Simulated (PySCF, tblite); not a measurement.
# C7H12BP: geometry, infrared bands and NMR shifts

What infrared bands and NMR shifts should C7H12BP (`[BH3-][P@H+]1C=C[C@@H](C=C)C=C1`) show?

The runs use tblite 0.8.0 and PySCF 2.14.0, with density-fitted response routines of our own; the level of theory stands in each step. All values are computed, except where a source is named. Atoms are numbered from 0 throughout.

**1. The starting structure**

21 atoms, charge 0, multiplicity 1; geometry from: force field or distance geometry start.

Bonds of the start (Å): B0–P1 1.90, P1–C2 1.78, C2–C3 1.33, C3–C4 1.53, C4–C5 1.50, C5–C6 1.34, C4–C7 1.51, C7–C8 1.34, C8–P1 1.79, B0–H9 1.19, B0–H10 1.20, B0–H11 1.19, P1–H12 1.40, C2–H13 1.09, C3–H14 1.08, C4–H15 1.11, C5–H16 1.08, C6–H17 1.09, C6–H18 1.08, C7–H19 1.09, C8–H20 1.08.

**2. Geometry optimisation with GFN2-xTB**

Job settings and geometry (Å):

```
{"job": {"kind": "relax", "xc": "GFN2-xTB", "basis": "xTB"}, "charge": 0, "multiplicity": 1}
B     -2.086200    -0.634400     1.244300
P     -1.785100    -0.323100    -0.607600
C     -1.003500     1.263500    -0.834700
C      0.319800     1.372100    -0.950500
C      1.260700     0.185800    -0.738400
C      1.596900     0.038900     0.713600
C      2.427500     0.895700     1.327400
C      0.732800    -1.122900    -1.282900
C     -0.560400    -1.484000    -1.217300
H     -1.373300     0.054500     1.897500
H     -3.229500    -0.367000     1.500800
H     -1.891900    -1.779400     1.502700
H     -2.980500    -0.418900    -1.325100
H     -1.629200     2.152800    -0.918500
H      0.753300     2.357000    -1.086600
H      2.198100     0.406900    -1.288500
H      1.152200    -0.757000     1.301400
H      2.643200     0.766100     2.387300
H      2.886300     1.716600     0.795300
H      1.445300    -1.850000    -1.663200
H     -0.885400    -2.456100    -1.550100
```

Started as:

```
OMP_NUM_THREADS=1 python probes_run.py task.json out
```

The driver reads the jobs from task.json and runs them one after another.

The log of the run:

```text
step      E/eV     max force
  0    -673.77265    1.693
  1    -673.88680    1.275
  2    -673.98251    0.688
  3    -674.05622    0.606
  4    -674.08925    0.454
  5    -674.10629    0.393
  6    -674.11611    0.230
  7    -674.12690    0.290
  8    -674.13725    0.297
  9    -674.14551    0.176
 10    -674.15176    0.210
 11    -674.15630    0.180
 12    -674.15919    0.141
 13    -674.16103    0.109
 14    -674.16251    0.088
 15    -674.16399    0.123
 16    -674.16556    0.126
 17    -674.16720    0.110
 18    -674.16889    0.107
 19    -674.17064    0.101
 20    -674.17243    0.097
 21    -674.17441    0.088
 22    -674.17682    0.127
 23    -674.17975    0.125
 24    -674.18305    0.154
 25    -674.18655    0.134
 26    -674.19024    0.142
 27    -674.19397    0.137
 28    -674.19771    0.197
 29    -674.20158    0.201
 30    -674.20567    0.154
 31    -674.21030    0.198
 32    -674.21576    0.167
 33    -674.22120    0.163
 34    -674.22518    0.141
 35    -674.22805    0.157
 36    -674.23024    0.146
 37    -674.23104    0.199
 38    -674.23431    0.124
 39    -674.23639    0.078
 40    -674.23834    0.082
 41    -674.23925    0.085
 42    -674.24021    0.080
 43    -674.24145    0.068
 44    -674.24246    0.082
 45    -674.24352    0.088
 46    -674.24483    0.090
 47    -674.24645    0.086
 48    -674.24809    0.076
 49    -674.24960    0.087
 50    -674.25119    0.099
 51    -674.25315    0.097
 52    -674.25563    0.100
 53    -674.25830    0.107
 54    -674.26070    0.138
 55    -674.26178    0.202
 56    -674.26434    0.122
 57    -674.26599    0.107
 58    -674.26817    0.071
 59    -674.26953    0.071
 60    -674.27045    0.069
 61    -674.27105    0.055
 62    -674.27173    0.051
 63    -674.27223    0.054
 64    -674.27272    0.056
 65    -674.27309    0.054
 66    -674.27353    0.047
 67    -674.27410    0.049
 68    -674.27477    0.052
 69    -674.27537    0.061
 70    -674.27589    0.064
 71    -674.27642    0.054
 72    -674.27699    0.050
 73    -674.27750    0.054
 74    -674.27782    0.035
 75    -674.27803    0.031
 76    -674.27823    0.030
 77    -674.27851    0.049
 78    -674.27885    0.059
 79    -674.27918    0.044
 80    -674.27946    0.035
 81    -674.27974    0.047
 82    -674.28004    0.058
 83    -674.28042    0.065
 84    -674.28090    0.039
 85    -674.28117    0.039
 86    -674.28138    0.035
 87    -674.28158    0.024
 88    -674.28172    0.019
 89    -674.28182    0.021
 90    -674.28191    0.020
 91    -674.28200    0.020
 92    -674.28210    0.024
 93    -674.28221    0.030
 94    -674.28235    0.035
 95    -674.28253    0.039
 96    -674.28271    0.040
 97    -674.28284    0.025
 98    -674.28294    0.024
 99    -674.28306    0.028
100    -674.28326    0.041
101    -674.28352    0.050
102    -674.28376    0.037
103    -674.28392    0.021
104    -674.28402    0.021
105    -674.28411    0.025
106    -674.28421    0.035
107    -674.28432    0.025
108    -674.28443    0.027
109    -674.28451    0.023
110    -674.28456    0.016
111    -674.28460    0.012
112    -674.28463    0.012
113    -674.28467    0.016
114    -674.28471    0.016
115    -674.28474    0.011
116    -674.28476    0.006
```

The steps of the relaxation: (not every step is listed)

| step | energy from step 0 (eV) | largest force (eV/Å) |
| --- | --- | --- |
| 0 | 0.0000 | 1.6926 |
| 1 | -0.1141 | 1.2752 |
| 2 | -0.2099 | 0.6875 |
| 3 | -0.2836 | 0.6061 |
| 4 | -0.3166 | 0.4536 |
| 5 | -0.3336 | 0.3927 |
| 6 | -0.3435 | 0.2304 |
| 7 | -0.3542 | 0.2905 |
| 8 | -0.3646 | 0.2971 |
| 18 | -0.3962 | 0.1067 |
| 28 | -0.4251 | 0.1971 |
| 38 | -0.4617 | 0.1237 |
| 48 | -0.4754 | 0.0758 |
| 58 | -0.4955 | 0.0709 |
| 68 | -0.5021 | 0.0515 |
| 78 | -0.5062 | 0.0592 |
| 88 | -0.5091 | 0.0190 |
| 98 | -0.5103 | 0.0235 |
| 108 | -0.5118 | 0.0271 |
| 111 | -0.5119 | 0.0116 |
| 112 | -0.5120 | 0.0122 |
| 113 | -0.5120 | 0.0162 |
| 114 | -0.5121 | 0.0158 |
| 115 | -0.5121 | 0.0115 |
| 116 | -0.5121 | 0.0065 |

Distances of close pairs at the start and the end, largest changes first:

| bond | before (Å) | after (Å) | change (Å) |
| --- | --- | --- | --- |
| C3–C4 | 1.529 | 1.503 | -0.026 |
| C5–C6 | 1.342 | 1.318 | -0.024 |
| B0–P1 | 1.902 | 1.926 | +0.024 |
| C7–C8 | 1.344 | 1.327 | -0.017 |
| P1–C2 | 1.783 | 1.799 | +0.016 |
| C4–H15 | 1.109 | 1.095 | -0.015 |
| C4–C5 | 1.498 | 1.512 | +0.014 |
| C6–H17 | 1.089 | 1.077 | -0.013 |

The final coordinates are the input of the step that follows.

**3. Infrared spectrum with GFN2-xTB**

Job settings and geometry (Å):

```
{"job": {"kind": "ir", "xc": "GFN2-xTB", "basis": "xTB"}, "charge": 0, "multiplicity": 1}
B     -2.365966    -0.777032     1.365927
P     -1.733804    -0.441279    -0.421629
C     -1.113551     1.186917    -0.871193
C      0.184863     1.428860    -1.000581
C      1.257639     0.400454    -0.776421
C      1.572236     0.382060     0.701974
C      2.748049     0.681452     1.216869
C      0.841599    -0.985751    -1.181818
C     -0.396908    -1.450811    -1.076258
H     -1.423949    -0.601923     2.074168
H     -3.242396     0.013342     1.527891
H     -2.734947    -1.909773     1.333436
H     -2.686675    -0.618119    -1.428034
H     -1.850781     1.968740    -1.000164
H      0.539402     2.421321    -1.246489
H      2.158801     0.687042    -1.327581
H      0.732163     0.101332     1.323966
H      2.922155     0.657094     2.278953
H      3.587953     0.963642     0.602153
H      1.639066    -1.620075    -1.546386
H     -0.643871    -2.470551    -1.341953
```

The log of the run:

```text
mode    cm-1     km/mol
  1      60.7      1.69
  2      64.6      0.54
  3     106.7      3.39
  4     125.6      6.72
  5     155.5      0.08
  6     239.5      0.15
  7     251.2      0.60
  8     320.3      2.52
  9     377.0      0.13
 10     412.6      2.46
 11     463.1      1.50
 12     485.1      2.87
 13     543.6      7.58
 14     632.8      0.03
 15     681.0      7.18
 16     715.5      1.16
 17     721.9     14.95
 18     727.7      5.55
 19     761.9     57.69
 20     787.3      1.12
 21     821.6     16.48
 22     871.5     17.86
 23     873.5     46.91
 24     881.8     38.38
 25     896.5     18.74
 26     898.9      0.02
 27     903.5     16.03
 28     976.1      5.97
 29    1020.2     17.03
 30    1041.1      2.96
 31    1078.0    219.92
 32    1102.9     20.02
 33    1161.5      6.40
 34    1165.2      0.09
 35    1198.4     29.69
 36    1199.2     35.74
 37    1222.5      0.53
 38    1272.8      9.08
 39    1284.5      0.02
 40    1312.7      5.99
 41    1317.2      0.46
 42    1408.2      3.92
 43    1642.5      6.30
 44    1671.2     37.25
 45    1709.4     10.65
 46    2246.3    280.78
 47    2433.5    199.13
 48    2437.3    165.30
 49    2444.5    124.55
 50    2944.0     33.95
 51    3035.0      2.21
 52    3035.3     13.90
 53    3053.2     14.39
 54    3053.8     58.73
 55    3057.6     14.13
 56    3094.4     27.72
 57    3125.8     29.55
```

The strongest bands and the atoms that carry them (share of the mass-weighted mode):

| cm⁻¹ | km/mol | atoms |
| --- | --- | --- |
| 762 | 57.7 | H9 19 %, H13 12 %, H20 11 % |
| 874 | 46.9 | C4 22 %, H12 14 % |
| 1078 | 219.9 | H9 28 %, H10 27 %, H11 27 %, B0 15 % |
| 2246 | 280.8 | H12 97 % |
| 2434 | 199.1 | H9 47 %, H11 43 % |
| 2437 | 165.3 | H10 37 %, H11 32 %, H9 22 % |
| 2444 | 124.5 | H10 55 %, H9 25 %, H11 18 % |
| 3054 | 58.7 | H14 57 %, H19 19 %, H13 11 % |

**4. NMR shieldings: PBE0/pcSseg-1**

The job, as its differences from that of step 3:

```diff
@@ -1,2 +1,2 @@
-{"job": {"kind": "ir", "xc": "GFN2-xTB", "basis": "xTB"}, "charge": 0, "multiplicity": 1}
+{"job": {"kind": "nmr", "xc": "PBE0", "basis": "pcSseg-1"}, "charge": 0, "multiplicity": 1}
 B     -2.365966    -0.777032     1.365927
```

With the program's defaults for keys left out, this is: GIAO PBE0/pcSseg-1 NMR shielding, non-relativistic, gas phase.

The log of the run:

```text
coarse grid: 17752 points
cycle   1  E = -639.4011396241  dE =  1.279e+00  |g| = 5.033e-01  |ddm| = 4.182e+00
cycle   2  E = -639.4122821395  dE = -1.114e-02  |g| = 4.712e-01  |ddm| = 1.208e+00
cycle   3  E = -639.4798343974  dE = -6.755e-02  |g| = 3.921e-02  |ddm| = 6.053e-01
cycle   4  E = -639.4800074479  dE = -1.731e-04  |g| = 3.156e-02  |ddm| = 6.907e-02
cycle   5  E = -639.4802486430  dE = -2.412e-04  |g| = 8.792e-03  |ddm| = 3.313e-02
cycle   6  E = -639.4802681616  dE = -1.952e-05  |g| = 2.313e-03  |ddm| = 1.323e-02
cycle   7  E = -639.4802694128  dE = -1.251e-06  |g| = 8.422e-04  |ddm| = 2.785e-03
final grid: 166056 points
cycle   8  E = -639.5367460646  dE = -5.387e-05  |g| = 8.628e-03  |ddm| = 4.866e-02
cycle   9  E = -639.5367446136  dE =  1.451e-06  |g| = 9.055e-03  |ddm| = 1.744e-02
cycle  10  E = -639.5367660646  dE = -2.145e-05  |g| = 1.423e-03  |ddm| = 1.018e-02
cycle  11  E = -639.5367665816  dE = -5.170e-07  |g| = 3.676e-04  |ddm| = 1.767e-03
cycle  12  E = -639.5367666122  dE = -3.063e-08  |g| = 1.262e-04  |ddm| = 3.831e-04
cycle  13  E = -639.5367666159  dE = -3.701e-09  |g| = 4.715e-05  |ddm| = 1.695e-04
cycle  14  E = -639.5367666165  dE = -6.000e-10  |g| = 1.202e-05  |ddm| = 6.411e-05
converged SCF energy = -639.5367666165

GIAO shielding tensors (ppm)
atom      isotropic    diamagn.    paramagn.     s11        s22        s33       span
  0 B      147.366     188.148     -40.782    139.614    146.561    155.921     16.307
  1 P      382.807     966.600    -583.793    307.564    370.999    469.858    162.294
  2 C       61.632     263.502    -201.870    -44.487     64.514    164.869    209.356
  3 C       32.348     254.443    -222.095    -88.950     29.719    156.274    245.225
  4 C      135.380     251.105    -115.726    113.356    129.861    162.922     49.566
  5 C       39.254     258.646    -219.392    -77.376     61.904    133.233    210.609
  6 C       65.198     252.609    -187.411    -45.041     82.585    158.051    203.093
  7 C       32.635     254.310    -221.674    -88.384     29.820    156.470    244.855
  8 C       61.387     263.520    -202.133    -45.134     64.216    165.079    210.213
  9 H       31.006      28.611       2.395     26.792     31.273     34.953      8.161
 10 H       30.577      28.351       2.226     27.349     28.938     35.443      8.094
 11 H       30.574      28.345       2.228     27.347     28.936     35.438      8.091
 12 H       26.092      28.995      -2.902     22.525     23.110     32.642     10.117
 13 H       25.414      30.868      -5.454     23.078     26.152     27.013      3.934
 14 H       24.595      31.562      -6.967     22.120     24.481     27.184      5.064
 15 H       28.101      34.369      -6.268     25.274     26.755     32.273      6.999
 16 H       25.936      32.711      -6.775     22.216     23.927     31.666      9.450
 17 H       26.429      29.731      -3.302     23.477     24.979     30.831      7.354
 18 H       26.339      30.802      -4.463     22.724     25.583     30.710      7.986
 19 H       24.596      31.514      -6.918     22.118     24.489     27.180      5.062
 20 H       25.395      30.867      -5.472     23.078     26.105     27.001      3.923
```

Wall time 2 min (1 thread, shared host).

The references, computed at this level on geometries of the same kind, shield at (ppm): ¹H TMS 31.72, ¹³C TMS 186.9, ³¹P H3PO4 318.4, ¹¹B BF3·OEt2 100.1. Their shielding less the atom's gives the shift. The references are single molecules in the gas phase, so shifts against H2O, NH3, PH3, H3PO4 or CFCl3 are not on the usual liquid scales and can be off by tens of ppm. Atoms listed in one row are averaged.

| atoms | environment | σ (ppm) | δ (ppm) | δ scaled to CDCl3 |
| --- | --- | --- | --- | --- |
| C3, C7 | alkene CH | 32.5 | 154.4 | 148.8 |
| C5 | alkene CH | 39.3 | 147.7 | 142.2 |
| C2, C8 | alkene CH | 61.5 | 125.4 | 120.5 |
| C6 | terminal =CH2 carbon | 65.2 | 121.7 | 116.9 |
| C4 | allylic sp3 CH | 135.4 | 51.5 | 48.4 |
| H14, H19 | hydrogen on an alkene CH | 24.60 | 7.12 | 6.82 |
| H13, H20 | hydrogen on an alkene CH | 25.40 | 6.31 | 6.06 |
| H16 | hydrogen on an alkene CH | 25.94 | 5.78 | 5.56 |
| H12 | hydrogen on a phosphorus bonded to 2 C, B, in a 6-membered ring | 26.09 | 5.62 | – |
| H18 | hydrogen on a terminal =CH2 carbon | 26.34 | 5.38 | 5.18 |
| H17 | hydrogen on a terminal =CH2 carbon | 26.43 | 5.29 | 5.09 |
| H15 | hydrogen on an allylic sp3 CH | 28.10 | 3.62 | 3.51 |
| H9, H10, H11 | hydrogen on a boron bonded to P | 30.72 | 1.00 | – |
| B0 | boron bonded to P, 3 H | 147.4 | -47.3 | – |
| P1 | phosphorus bonded to 2 C, B, H, in a 6-membered ring | 382.8 | -64.4 | – |

The scaled column applies a straight-line fit of computed shieldings to shifts measured in CDCl3 (root-mean-square error 0.16 ppm for H, 1.9 ppm for C).

The run also stored atomic charges by several schemes (e):

| atoms | Mulliken | IAO | Hirshfeld | ESP fit |
| --- | --- | --- | --- | --- |
| B0 | -0.16 | -0.66 | -0.16 | -0.27 |
| P1 | 0.44 | 0.92 | 0.35 | 0.49 |
| C2, C8 | -0.35 | -0.38 | -0.09 | -0.32 |
| C3, C7 | 0.01 | -0.11 | -0.02 | -0.26 |
| C4 | -0.36 | -0.13 | -0.03 | 0.35 |
| C5 | -0.15 | -0.12 | -0.03 | -0.15 |
| C6 | -0.13 | -0.32 | -0.10 | -0.47 |

Mayer bond orders: B0–P1 0.82, P1–C2 0.94, C2–C3 1.89, C3–C4 1.03, C4–C5 0.95, C5–C6 1.99, C4–C7 1.03, C7–C8 1.89, C8–P1 0.94.

Ring of atoms P1, C2, C3, C4, C7, C8: NICS(0) -0.7, NICS(1) -2.4, NICS(1)zz -2.1 ppm (means of both faces; NICS(1) differs between them: -3.6 and -1.1).

**5. Summary of results**

| quantity | value |
| --- | --- |
| strongest single infrared mode (GFN2-xTB) | 2246 cm⁻¹, 281 km/mol |
| zero-point energy (GFN2-xTB) | 102.2 kcal/mol |
| ¹³C shifts against TMS (PBE0/pcSseg-1, means over atoms taken as alike) | 154.4, 147.7, 125.4, 121.7, 51.5 ppm |
| ¹H shifts against TMS (PBE0/pcSseg-1, means over atoms taken as alike) | 7.12, 6.31, 5.78, 5.62, 5.38, 5.29, 3.62, 1.00 ppm |
| ¹¹B shifts against BF3·OEt2 (PBE0/pcSseg-1) | -47.3 ppm |
| ³¹P shifts against H3PO4 (PBE0/pcSseg-1) | -64.4 ppm |

In words: The optimisation took 116 steps and gained 0.512 eV; among the close pairs (by a distance rule), C3–C4 changed most, from 1.529 to 1.503 Å. No mode is imaginary among the 57: a minimum at this level. The strongest single mode, at 2246 cm⁻¹, moves mainly H12. GFN2-xTB is a fitted tight-binding method: band positions and strengths are rough. Its intensities can rank the bands wrongly. At PBE0/pcSseg-1: The widest tensor belongs to C3, C7: span 245 ppm, with a paramagnetic part of -222 ppm.
